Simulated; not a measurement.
# Ta3W2: properties of a relaxed candidate, part 2 of 3

Aim: for this structure of Ta3W2, compute bands, density of states and charges, tighten the relaxation and compute its phonons.

DFT PBE, scalar-relativistic, plane waves, PAW.

## Step 3: Relaxing to 0.001 eV/Å, on the response runs' mesh and smearing

The input, input.yaml:

```yaml
crystal:
  lattice:
    - [0.0, 2.3225993461, 11.4814156068]
    - [1.6210345372, 0.0, 11.4814156068]
    - [1.6210345372, 2.3225993461, 0.0]
  atoms:
    - { symbol: Ta, position: [0.8960628412, 0.8960628412, 0.1039371588] }
    - { symbol: Ta, position: [0.5, 0.5, 0.5] }
    - { symbol: Ta, position: [0.1039371588, 0.1039371588, 0.8960628412] }
    - { symbol: W, position: [0.7027750589, 0.7027750589, 0.2972249411] }
    - { symbol: W, position: [0.2972249411, 0.2972249411, 0.7027750589] }
basis:
  ecutwfc: 420
kpoints:
  mp_grid: { grid: [14, 14, 14] }
hamiltonian:
  xc: pbe
scf:
  occupations: { method: fermi_dirac, width: 0.15 }
output:
  forces: true
  stress: true
  eigenvalues: true
  write_density: true
  write_potential: true
  elf: true
  volumetric_format: npy
relax:
  adjacent_minimum: "off"
  f_tol: 0.001
  max_steps: 60
  cell: { stress_tol: 0.01 }
```

Launch:

```console
> dft run input.yaml --threads 4 --pin off --max-ram 8192MiB --backend cpu --events-out ev --progress --plain --runs-dir out
```

Log:

```text
Warning: RAYON_NUM_THREADS=4 ignored (pool sized by the plan → 4); use --threads N
basis.fft_grid_basis auto: the FFT boxes are laid along the combinations [[1, -1, 0], [0, 1, 0], [0, 0, 1]] of the cell's own vectors, 2.832, 11.595 and 2.832 Å long. The dense box has 20×80×20 points. Along the cell's own vectors, as sized, it would have 80×80×20, 4.00 times as many. basis.fft_grid_basis: typed keeps the cell's own vectors: state it where this run's energies or levels are differenced outside the engine with another run's, or held beside a run that keeps those vectors. Those combinations have planes normal to reciprocal vector 3, as the cell's own vectors have. Each planar average written beside output.write_density, output.write_potential has a row for each plane of the box: 20. The volumetric files lie along those combinations, not along the cell's own vectors: a cube or XSF file states them, and fields.json those of NumPy files.
band count auto-derived: 42 (N_el = 67.0; filled up to band 34; 41 by the electrons, moments and atoms)
Engine: dft, x86_64-unknown-linux-gnu
Pseudopotentials: kind: paw
Pseudopotential: Ta, paw, valence charge 13, recommended cutoff 420 eV (normal), Ta.paw
Pseudopotential: W, paw, valence charge 14, recommended cutoff 420 eV (normal), W.paw
Functional definition: PBE
  parameter kappa = 0.804
  parameter beta = 0.06672455060314922
  exchange = pbe_x(kappa = kappa, mu = beta*pi^2/3)
  correlation = pbe_c(beta = beta)
Crystal: 5 atoms, lattice volume = 86.455 Å³
Basis set: ecut = 420 eV, 1673 PW (Γ), FFT grids on a1−a2, a2, a3, exchange–correlation on 40×160×40 points (8 copies of the dense FFT grid, shifted against one another)
Bands: 42, of which v1, the nominal top of the filled ones, is band 34 counted from 1 (33 counted from 0)
Symmetry: 8 space group operations
Space group: Fmmm (ITA 69), of the structure as read, at distance tolerance 4.4e-5 Å
k-points: 428 of 2744
Non-local potential: Ta, projectors of the file, l = 0: 3, l = 1: 2, l = 2: 2, l = 3: 1
Non-local potential: W, projectors of the file, l = 0: 3, l = 1: 2, l = 2: 2, l = 3: 1
PAW form: soft (Blöchl's): semilocal exchange-correlation on the pseudo side does not see the compensation charge
PAW one-centre angular grid: Ta, 590 points (default); XC on 64 Gauss nodes
PAW one-centre angular grid: W, 590 points (default); XC on 64 Gauss nodes
Initial density: superposition of atomic densities (neutral atoms: chi_scale 0, normalization atom), corrected by the library's trained network
Initial wavefunctions: pseudopotential atomic-orbital guess
Functional: x = pbe(κ = 0.804, μ = 0.2195149727645171), c = pbe(β = 0.06672455060314922)
SCF iter   1: F=—  HF=-50566.742467 eV  |F-HF|=—  |Δ(HF+E_count)|=         —  Δρ=6.57e-3  dr2=7.31e-1  ethr=1.77e-3  ⟨swp⟩=4.4  Hψ=66754  notcnv=0
preconditioner: auto → Kerker (q_TF=auto, 2.615 Å⁻¹)  [metal: Δε(μ)=0.002 eV  Ē_g=4.974 eV  σ=0.150 eV  W_gap=0.00  n_scr=24 (ndim 8)  ℏωp=20.8 eV  f_vac=0.000  D(μ)=4.24/eV (n_scr^D=44)]
SCF iter   2: F=—  HF=-50566.725523 eV  |F-HF|=—  |Δ(HF+E_count)|=   1.69e-2  Δρ=3.73e-3  dr2=2.56e-1  ethr=1.09e-3  ⟨swp⟩=1.0  Hψ=21401  notcnv=0
SCF iter   3: F=—  HF=-50566.716426 eV  |F-HF|=—  |Δ(HF+E_count)|=   9.10e-3  Δρ=5.36e-4  dr2=8.59e-4  ethr=3.82e-4  ⟨swp⟩=1.0  Hψ=17980  notcnv=0
SCF iter   4: F=—  HF=-50566.716319 eV  |F-HF|=—  |Δ(HF+E_count)|=   1.07e-4  Δρ=8.12e-5  dr2=1.70e-5  ethr=1.28e-6  ⟨swp⟩=2.0  Hψ=22699  notcnv=0
SCF iter   5: F=—  HF=-50566.716326 eV  |F-HF|=—  |Δ(HF+E_count)|=   6.87e-6  Δρ=1.91e-5  dr2=5.02e-7  ethr=2.54e-8  ⟨swp⟩=2.0  Hψ=21476  notcnv=0
SCF iter   6: F=-50566.716326 eV  HF=-50566.716326 eV  |F-HF|=1.36e-9  |Δ(HF+E_count)|=   4.49e-8  Δρ=3.11e-6  dr2=5.90e-9  ethr=1.49e-10  ⟨swp⟩=11.1  Hψ=120182  notcnv=0
SCF 1 converged in 6 iterations: F = -50566.716326 eV  dr2 = 5.90e-9
relax step   1: F+E_penalty+E_count = -50566.71632602 eV  Δ(F+E_penalty+E_count) = +0.000e0 eV  max|allowed force component| = 1.554e-2 eV/Å  Δτ_max = 0.0000 Å  P = +0.607 GPa  Ω = 86.455 Å³  (6 SCF iters, dr2 threshold 1.00e-7 eV, accepted)
Crystal: 5 atoms, lattice volume = 87.525 Å³
Basis set: ecut = 420 eV, 1717 PW (Γ), FFT grids on a1−a2, a2, a3, exchange–correlation on 40×160×40 points (8 copies of the dense FFT grid, shifted against one another)
Initial density: handed on by an earlier stage of this run
Initial wavefunctions: those handed on with the density
iter 1 solved again at ethr=1.51e-3 eV; its pass at ethr=3.10e-3 eV (dr2=1.01e0 eV) is discarded
SCF iter   1: F=—  HF=-50566.745614 eV  |F-HF|=—  |Δ(HF+E_count)|=         —  Δρ=7.15e-3  dr2=1.01e0  ethr=1.51e-3  ⟨swp⟩=1.0  Hψ=80353  notcnv=0
preconditioner: auto → Kerker (q_TF=auto, 2.609 Å⁻¹)  [metal: Δε(μ)=0.000 eV  Ē_g=4.907 eV  σ=0.150 eV  W_gap=0.00  n_scr=24 (ndim 8)  ℏωp=20.6 eV  f_vac=0.000  D(μ)=4.29/eV (n_scr^D=44)]
SCF iter   2: F=—  HF=-50566.723132 eV  |F-HF|=—  |Δ(HF+E_count)|=   2.25e-2  Δρ=4.08e-3  dr2=3.61e-1  ethr=1.51e-3  ⟨swp⟩=1.0  Hψ=17976  notcnv=0
SCF iter   3: F=—  HF=-50566.710489 eV  |F-HF|=—  |Δ(HF+E_count)|=   1.26e-2  Δρ=5.67e-4  dr2=1.08e-3  ethr=5.39e-4  ⟨swp⟩=1.0  Hψ=17982  notcnv=0
SCF iter   4: F=—  HF=-50566.710423 eV  |F-HF|=—  |Δ(HF+E_count)|=   6.60e-5  Δρ=9.36e-5  dr2=1.38e-5  ethr=1.61e-6  ⟨swp⟩=2.1  Hψ=22255  notcnv=0
SCF iter   5: F=—  HF=-50566.710439 eV  |F-HF|=—  |Δ(HF+E_count)|=   1.68e-5  Δρ=1.83e-5  dr2=3.09e-7  ethr=2.06e-8  ⟨swp⟩=2.0  Hψ=23666  notcnv=0
SCF iter   6: F=-50566.710439 eV  HF=-50566.710439 eV  |F-HF|=1.91e-9  |Δ(HF+E_count)|=   4.19e-8  Δρ=3.17e-6  dr2=7.08e-9  ethr=4.61e-10  ⟨swp⟩=9.0  Hψ=123138  notcnv=0
SCF 2 converged in 6 iterations: F = -50566.710439 eV  dr2 = 7.08e-9
relax step   2: F+E_penalty+E_count = -50566.71043935 eV  Δ(F+E_penalty+E_count) = +5.887e-3 eV  max|allowed force component| = 4.626e-2 eV/Å  Δτ_max = 0.0097 Å  P = -2.118 GPa  Ω = 87.525 Å³  energy of the carried Pulay correction = -4.134e-4 eV  (6 SCF iters, dr2 threshold 5.00e-7 eV, rejected (line search))
Crystal: 5 atoms, lattice volume = 86.696 Å³
Basis set: ecut = 420 eV, 1681 PW (Γ), FFT grids on a1−a2, a2, a3, exchange–correlation on 40×160×40 points (8 copies of the dense FFT grid, shifted against one another)
iter 1 solved again at ethr=8.96e-4 eV; its pass at ethr=3.10e-3 eV (dr2=6.00e-1 eV) is discarded
SCF iter   1: F=—  HF=-50566.737478 eV  |F-HF|=—  |Δ(HF+E_count)|=         —  Δρ=5.53e-3  dr2=5.99e-1  ethr=8.96e-4  ⟨swp⟩=1.0  Hψ=66816  notcnv=0
preconditioner: auto → Kerker (q_TF=auto, 2.614 Å⁻¹)  [metal: Δε(μ)=0.000 eV  Ē_g=4.966 eV  σ=0.150 eV  W_gap=0.00  n_scr=24 (ndim 8)  ℏωp=20.7 eV  f_vac=0.000  D(μ)=4.26/eV (n_scr^D=44)]
SCF iter   2: F=—  HF=-50566.724178 eV  |F-HF|=—  |Δ(HF+E_count)|=   1.33e-2  Δρ=3.15e-3  dr2=2.12e-1  ethr=8.94e-4  ⟨swp⟩=1.0  Hψ=17976  notcnv=0
SCF iter   3: F=—  HF=-50566.716799 eV  |F-HF|=—  |Δ(HF+E_count)|=   7.38e-3  Δρ=4.41e-4  dr2=5.79e-4  ethr=3.16e-4  ⟨swp⟩=1.0  Hψ=17983  notcnv=0
SCF iter   4: F=—  HF=-50566.716783 eV  |F-HF|=—  |Δ(HF+E_count)|=   1.59e-5  Δρ=7.76e-5  dr2=4.82e-6  ethr=8.63e-7  ⟨swp⟩=2.0  Hψ=23011  notcnv=0
SCF iter   5: F=—  HF=-50566.716793 eV  |F-HF|=—  |Δ(HF+E_count)|=   1.01e-5  Δρ=1.73e-5  dr2=5.41e-7  ethr=7.20e-9  ⟨swp⟩=2.2  Hψ=26403  notcnv=0
SCF iter   6: F=—  HF=-50566.716793 eV  |F-HF|=—  |Δ(HF+E_count)|=   6.06e-8  Δρ=3.14e-6  dr2=5.92e-9  ethr=8.07e-10  ⟨swp⟩=2.1  Hψ=21663  notcnv=0
SCF iter   7: F=—  HF=-50566.716793 eV  |F-HF|=—  |Δ(HF+E_count)|=  6.11e-10  Δρ=5.33e-7  dr2=3.82e-10  ethr=8.83e-12  ⟨swp⟩=2.2  Hψ=27553  notcnv=0
SCF iter   8: F=—  HF=-50566.716793 eV  |F-HF|=—  |Δ(HF+E_count)|=  7.28e-12  Δρ=6.95e-8  dr2=1.14e-11  ethr=1.00e-12  ⟨swp⟩=1.1  Hψ=18079  notcnv=0
SCF iter   9: F=-50566.716793 eV  HF=-50566.716793 eV  |F-HF|=2.18e-11  |Δ(HF+E_count)|=    0.00e0  Δρ=1.67e-8  dr2=2.64e-13  ethr=1.00e-12  ⟨swp⟩=6.3  Hψ=74181  notcnv=0
the search or the solves at the SCF's close seem to have found levels that the self-consistency loop had missed (the run counts 1). By its estimate they hold under 1e-12 electrons; where the run keeps them, the occupations were computed again with them
SCF 3 converged in 9 iterations: F = -50566.716793 eV  dr2 = 2.64e-13
relax step   3: F+E_penalty+E_count = -50566.71679328 eV  Δ(F+E_penalty+E_count) = -4.673e-4 eV  max|allowed force component| = 3.852e-3 eV/Å  Δτ_max = 0.0021 Å  P = -0.030 GPa  Ω = 86.696 Å³  energy of the carried Pulay correction = -9.361e-5 eV  (9 SCF iters, accepted)
[... 12 lines left out ...]
relax step   4: F+E_penalty+E_count = -50566.71680780 eV  Δ(F+E_penalty+E_count) = -1.452e-5 eV  max|allowed force component| = 1.628e-3 eV/Å  Δτ_max = 0.0001 Å  P = -0.018 GPa  Ω = 86.691 Å³  energy of the carried Pulay correction = -9.139e-5 eV  (6 SCF iters, accepted)
[... 11 lines left out ...]
relax step   5: F+E_penalty+E_count = -50566.71681554 eV  Δ(F+E_penalty+E_count) = -7.740e-6 eV  max|allowed force component| = 2.080e-3 eV/Å  Δτ_max = 0.0002 Å  P = -0.001 GPa  Ω = 86.682 Å³  energy of the carried Pulay correction = -8.817e-5 eV  (6 SCF iters, dr2 threshold 7.55e-9 eV, accepted)
[... 11 lines left out ...]
relax step   6: F+E_penalty+E_count = -50566.71681677 eV  Δ(F+E_penalty+E_count) = -1.229e-6 eV  max|allowed force component| = 8.449e-4 eV/Å  Δτ_max = 0.0001 Å  P = -0.001 GPa  Ω = 86.683 Å³  energy of the carried Pulay correction = -8.838e-5 eV  (6 SCF iters, accepted)
Initial wavefunctions: pseudopotential atomic-orbital guess (no wavefunctions were taken with the density)
iter 1 solved again at ethr=5.22e-9 eV; its pass at ethr=3.10e-3 eV (dr2=3.50e-6 eV) is discarded
SCF iter   1: F=—  HF=-50566.716881 eV  |F-HF|=—  |Δ(HF+E_count)|=         —  Δρ=1.11e-4  dr2=2.22e-7  ethr=5.22e-9  ⟨swp⟩=4.0  Hψ=123208  notcnv=0
SCF iter   2: F=—  HF=-50566.716903 eV  |F-HF|=—  |Δ(HF+E_count)|=   2.25e-5  Δρ=5.62e-5  dr2=5.74e-8  ethr=3.32e-10  ⟨swp⟩=1.0  Hψ=17987  notcnv=0
SCF iter   3: F=—  HF=-50566.716908 eV  |F-HF|=—  |Δ(HF+E_count)|=   4.63e-6  Δρ=1.88e-7  dr2=8.96e-12  ethr=8.57e-11  ⟨swp⟩=1.0  Hψ=17976  notcnv=0
iter 4 did not close the SCF: its close was put off for the readings that it lacked (scf_convergence_deferred on its scf_iter line)
SCF iter   4: F=-50566.716908 eV  HF=-50566.716908 eV  |F-HF|=1.46e-11  |Δ(HF+E_count)|=  4.37e-11  Δρ=6.58e-8  dr2=1.48e-12  ethr=1.00e-12  ⟨swp⟩=1.7  Hψ=19258  notcnv=0
iter 5 did not close the SCF: its close was put off for the readings that it lacked (scf_convergence_deferred on its scf_iter line)
SCF iter   5: F=-50566.716908 eV  HF=-50566.716908 eV  |F-HF|=7.28e-12  |Δ(HF+E_count)|=  1.46e-11  Δρ=1.30e-8  dr2=1.25e-13  ethr=1.00e-12  ⟨swp⟩=1.0  Hψ=17976  notcnv=0
iter 6 did not close the SCF: its close was put off for the readings that it lacked (scf_convergence_deferred on its scf_iter line)
SCF iter   6: F=-50566.716908 eV  HF=-50566.716908 eV  |F-HF|=2.18e-11  |Δ(HF+E_count)|=  7.28e-12  Δρ=3.00e-9  dr2=9.66e-15  ethr=1.00e-12  ⟨swp⟩=1.0  Hψ=17976  notcnv=0
iter 7 did not close the SCF: its close was put off for the readings that it lacked (scf_convergence_deferred on its scf_iter line)
SCF iter   7: F=-50566.716908 eV  HF=-50566.716908 eV  |F-HF|=1.46e-11  |Δ(HF+E_count)|=  7.28e-12  Δρ=7.55e-10  dr2=7.56e-16  ethr=1.00e-12  ⟨swp⟩=1.0  Hψ=17976  notcnv=0
SCF iter   8: F=-50566.716908 eV  HF=-50566.716908 eV  |F-HF|=0.00e0  |Δ(HF+E_count)|=    0.00e0  Δρ=1.59e-10  dr2=2.96e-17  ethr=1.00e-12  ⟨swp⟩=3.0  Hψ=47986  notcnv=0
SCF 7 converged in 8 iterations: F = -50566.716908 eV  dr2 = 2.96e-17
relax step   7: F+E_penalty+E_count = -50566.71690800 eV  Δ(F+E_penalty+E_count) = -9.123e-5 eV  max|allowed force component| = 8.406e-4 eV/Å  Δτ_max = 0.0000 Å  P = +0.000 GPa  Ω = 86.683 Å³  stress off target by 7.92e-4 GPa  SCF on the basis re-selected at this cell (its energy is not comparable with the rows above)  (8 SCF iters)
basis re-selected at this cell: Δ(F+E_penalty+E_count) = -9.123e-5 eV, ΔP = +0.001 GPa vs the last step (what re-selecting the basis moved, of the pressure what is left beyond the Pulay correction that the steps carried, after the strain that the cell walked since its last selection, with what the two solves' SCF thresholds leave and, on support functions, any second-order correction that the steps lacked; it is no measure of the basis error at this ecutwfc). This SCF's stress stands 7.92e-4 GPa from its target on what of the cell is left free (relax.cell.stress_tol is 1.00e-2 GPa) and its largest allowed force component is 8.41e-4 eV/Å (relax.f_tol is 1.00e-3 eV/Å): within both
SCF converged after 8 iterations
Free energy (F): -50566.716908 eV
Harris-Foulkes:  -50566.716908 eV  (|F-HF|=0.00e0)
Internal energy: -50566.402440 eV  (E = F + TS)
E sigma→0 (E₀):  -50566.559674 eV
Entropy (-TS):   -0.314468 eV (-62.894 meV/atom)
Fermi energy:    19.707817 eV
--- Per-component energies (eV) ---
  E_band       = -499.721683
  E_kinetic    = 1996.234582
  E_local      = -3052.994946  (includes V_loc(G=0)·N_el)
  E_nonlocal   = 46.061099
  E_hartree    = 1094.593509
  E_xc         = -1188.719828
  E_vxc        = -1089.045137  (∫ρ·V_xc dr)
  E_paw        = -42315.043790  (= ΣΔE_a)
  E_vpaw       = -589.164619  (= ΣTr[D̂ρ^β])
  E_aug_tail   = 0.000319  (compensation charges beyond the density's cutoff)
  E_ewald      = -7146.533385
  E_smearing   = -0.314468  (= −TS)
  E_closure    = 0.000000  (closes the sum)
  Σ components = -50566.716908   (vs F -50566.716908, Δ=0.00e0)
--- Forces (eV/Å), atoms counted from 1 ---
  atom   1  Ta     0.00000000     0.00000000    -0.00046228
  atom   2  Ta     0.00000000    -0.00000000     0.00000000
  atom   3  Ta     0.00000000     0.00000000     0.00046228
  atom   4  W      0.00000000     0.00000000    -0.00084062
  atom   5  W      0.00000000     0.00000000     0.00084062
  max |Σ_I F_I| component: 2.17e-19 eV/Å
--- Stress (GPa, compression-positive) ---
        0.000792       0.000000       0.000000
        0.000000       0.000118       0.000000
        0.000000       0.000000      -0.000577
  P = ⅓ Tr σ = 0.0001 GPa (0.001 kbar)
--- Band table (eV; the first three rows and the last of 428) ---
  k-point 0: bands = ["-53.9067", "-53.8318", "-47.3749", "-47.3551", "-47.2905", "-18.4835", "-17.9776", "-17.8290", "-17.7205", "-17.6930", "-17.6881", "-14.3270", "-13.9641", "-13.6015", "-13.5483", "-13.5124", "-13.3722", "-13.3240", "-13.3239", "-13.2670", "11.2558", "13.0078", "13.0273", "14.5250", "15.0779", "17.1744", "18.1378", "18.9391", "19.1171", "19.2902", "19.3078", "19.4294", "19.8162", "19.9079", "20.1246", "20.3519", "21.6316", "21.8285", "21.8796", "21.8797", "22.2392", "22.4933"]
  k-point 1: bands = ["-53.9036", "-53.8305", "-47.3709", "-47.3518", "-47.2880", "-18.4753", "-18.0130", "-17.8129", "-17.7459", "-17.7066", "-17.7048", "-14.3148", "-13.9660", "-13.6208", "-13.5882", "-13.5009", "-13.4023", "-13.3486", "-13.3466", "-13.2908", "11.4290", "13.0754", "13.2640", "14.6910", "15.2531", "17.1971", "18.1462", "18.9234", "18.9641", "19.0167", "19.2904", "19.5796", "19.6961", "19.8000", "20.0382", "20.1835", "21.7170", "21.7908", "21.8009", "22.0525", "22.2722", "22.6721"]
  k-point 2: bands = ["-53.8946", "-53.8271", "-47.3595", "-47.3426", "-47.2809", "-18.4540", "-18.1002", "-17.8373", "-17.7879", "-17.7502", "-17.7139", "-14.2811", "-13.9786", "-13.6916", "-13.6855", "-13.5128", "-13.5082", "-13.3900", "-13.3882", "-13.3248", "11.9259", "13.4022", "13.7649", "15.1476", "15.7283", "17.2262", "18.1141", "18.5655", "18.6526", "18.9098", "19.1359", "19.2288", "19.4915", "19.5816", "19.6901", "20.5307", "21.5497", "21.7667", "22.0733", "22.2573", "22.6627", "22.9139"]
  k-point 427: bands = ["-53.9067", "-53.8318", "-47.3749", "-47.3551", "-47.2905", "-18.4836", "-17.9776", "-17.8288", "-17.7205", "-17.6930", "-17.6881", "-14.3306", "-13.9576", "-13.6018", "-13.5512", "-13.5121", "-13.3724", "-13.3240", "-13.3239", "-13.2670", "11.4694", "12.0989", "14.1043", "14.3529", "14.9311", "17.1656", "18.2588", "18.6432", "19.0614", "19.1057", "19.3610", "19.4832", "19.6099", "19.9757", "20.0048", "20.8882", "21.1412", "21.8770", "21.9388", "22.2400", "22.4935", "23.2122"]
--- Relaxed structure (6 steps of the walk, 5 accepted, 1 SCFs on fresh bases) ---
  F+E_penalty+E_count = -50566.71690800 eV   max|allowed force component| = 8.406e-4 eV/Å   (the final SCF, on the basis selected at the relaxed cell)
  cell:  # Å, volume = 86.6830 Å³
    - [5.518995299493223e-33, 2.321855845185072, 11.503608248306334]
    - [1.62268601498275, 1.027914316877908e-18, 11.503608248306334]
    - [1.62268601498275, 2.321855845185072, 2.079389164184147e-19]
  atoms:
    - { symbol: Ta, position: [0.895982038263583, 0.8959820382635832, 0.10401796173641686] }
    - { symbol: Ta, position: [0.4999999999999999, 0.5000000000000001, 0.5] }
    - { symbol: Ta, position: [0.1040179617364167, 0.10401796173641692, 0.8959820382635832] }
    - { symbol: W, position: [0.7027771038862172, 0.7027771038862174, 0.2972228961137827] }
    - { symbol: W, position: [0.29722289611378244, 0.29722289611378266, 0.7027771038862174] }
```

Run time: 78 s. Hardware: 4 threads of Intel Xeon 6975P-C (Granite Rapids), shared host; peak memory 1.3 GiB.

The steps of the relaxation:

| step | E - E(step 1) (eV/cell) | largest force component (eV/Å) | pressure (GPa) | volume (Å³) |
| --- | --- | --- | --- | --- |
| 1 | 0.0000 | 0.0155 | 0.61 | 86.46 |
| 2 | 0.0059 | 0.0463 | -2.12 | 87.53 |
| 3 | -0.0005 | 0.0039 | -0.03 | 86.70 |
| 4 | -0.0005 | 0.0016 | -0.02 | 86.69 |
| 5 | -0.0005 | 0.0021 | 0.00 | 86.68 |
| 6 | -0.0005 | 0.0008 | 0.00 | 86.68 |
| 7 | -0.0006 | 0.0008 | 0.00 | 86.68 |

Step 1 is the start. Step 7 repeats the geometry before it on a plane-wave basis chosen anew for that cell, so its energy need not be comparable with the rows above. Step 2 was tried and not accepted.

Lengths and angles in the start's conventional setting:

|  | before | after | change |
| --- | --- | --- | --- |
| a (Å) | 3.242 | 3.245 | +0.1 % |
| b (Å) | 4.645 | 4.644 | 0.0 % |
| c (Å) | 22.963 | 23.007 | +0.2 % |
| volume (Å³/atom) | 17.29 | 17.34 | +0.3 % |
| shortest distance (Å) | 2.708 | 2.712 | +0.2 % |
| space group (0.01 Å) | Fmmm | Fmmm | same |

The run keeps the 8 symmetry operations of the start, so it could not have lowered the symmetry.

Axes a, b and c in the maps are those of this run's conventional cell (a, b, c = 3.245, 4.644, 23.007 Å).

Density in a lattice plane of the grid's cell (edges 3.25 and 23.01 Å, at 0.000 of the third edge), which holds Ta and W.

Ten even steps from ' ' (0.23 e/Å³) to '@' (4.09 e/Å³):
```
            
%%%%      %%
            
    @@@@@@  
            
@@@@      @@
            
    %%%%%%  
            
##%%      %%
            
    %%%%%%  
            
@@@@      @@
            
    @@@@@@  
            
%%%%      %%
            
    %%##%%  
```
Columns run along the first of these edges and rows up along the second, over one cell in 6 and 20 even steps from the bottom left corner. Atoms in the plane (fractional): Ta at (0.00, 0.90), Ta at (0.50, 0.40), Ta at (0.00, 0.50), Ta at (0.50, 0.00), Ta at (0.00, 0.10), Ta at (0.50, 0.60), W at (0.00, 0.70), W at (0.50, 0.20), W at (0.00, 0.30), W at (0.50, 0.80).

ELF in the same plane.

Ten even steps from ' ' (0.00) to '@' (0.67):
```
--==--::--==
  @@::++::@@
----++==++--
**::@@  @@::
--++++--++++
  @@::**::@@
==++------++
++::@@  @@::
::--==--==--
  @@::++::@@
::--==--==--
++::@@  @@::
==++------++
  @@::**::@@
--++++--++++
**::@@  @@::
----++==++--
  @@::++::@@
--==--::--==
++::@@  @@::
```
Columns run along the first of these edges and rows up along the second, over one cell in 6 and 20 even steps from the bottom left corner. Atoms in the plane (fractional): Ta at (0.00, 0.90), Ta at (0.50, 0.40), Ta at (0.00, 0.50), Ta at (0.50, 0.00), Ta at (0.00, 0.10), Ta at (0.50, 0.60), W at (0.00, 0.70), W at (0.50, 0.20), W at (0.00, 0.30), W at (0.50, 0.80).

Both are smooth fields of the valence electrons: close to the nuclei they are not physical.

Outside the cores ELF peaks at 0.56 between the atoms, 1.8 Å from Ta.

[end of part 2 of 3]
